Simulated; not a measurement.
SiTe:

```
CELL_PARAMETERS angstrom
3.71434 0.00000 0.00000
-1.85717 3.21671 0.00000
0.00000 0.00000 4.97637
ATOMIC_POSITIONS crystal
Si 0.00000 0.00000 0.50000
Te 0.00000 0.00000 0.00000
```

The cell was built by a generator and needn't be a form met in nature.

- Program: an electronic-structure code
- Task: relaxation of cell and atoms
- Functional: PBEsol0
- Potentials or basis: built-in PAW
- Cutoff: 420 eV (not typed: the program's choice for these potentials)
- k mesh: 4 × 4 × 3
- Occupations: fermi-dirac, width 0.05 eV
- Spin: no spin polarisation

At the start: volume 29.73 Å³/atom.

Question: Where does the relaxation end?

Answer: It ends after 11 steps and the volume is 23.57 Å³/atom (-20.7 %); space group P6/mmm (No. 191, to 0.05 Å).

The path:
| step | energy change (eV) | largest force (eV/Å) | volume (Å³) |
| --- | --- | --- | --- |
| 1 | 0.0000 | 0.0000 | 59.46 |
| 2 | -0.3037 | 0.0000 | 54.72 |
| 3 | -0.8804 | 0.0000 | 53.63 |
| 4 | -1.3649 | 0.0000 | 50.30 |
| 5 | -1.5071 | 0.0000 | 45.43 |
| 6 | -1.5194 | 0.0000 | 47.91 |
| 7 | -1.5229 | 0.0000 | 47.11 |
| 8 | -1.5229 | 0.0000 | 47.13 |
| 9 | -1.5228 | 0.0000 | 47.13 |
| 10 | -1.5228 | 0.0000 | 47.14 |
| 11 | -1.5228 | 0.0000 | 47.14 |

Final structure:
```
Si Te
1.0
     3.09875    0.00000    0.00000
    -1.54938    2.68360    0.00000
     0.00000    0.00000    5.66879
Si Te
1 1
Direct
  0.00000 0.00000 0.50000
  0.00000 0.00000 0.00000
```

Caveat: the k mesh is coarse (spacing up to 0.49 Å⁻¹), so the values aren't converged, least of all with exact exchange; the volume moved by over 15 %; the plane-wave basis is chosen anew once the cell has moved, so the energies of steps on either side of that aren't comparable; the PAW data sets come from PBE, with cores solved anew for the run's functional, which leaves a small shift of forces and pressure.

Cost: the PBEsol0 cell relaxation behind this (2 atoms in its input) took 97 s (wall time) on one NVIDIA H100 GPU, with 2 threads of AMD EPYC 7R13 (Zen 3). The host was shared, so the time is rough. The program was a development build.
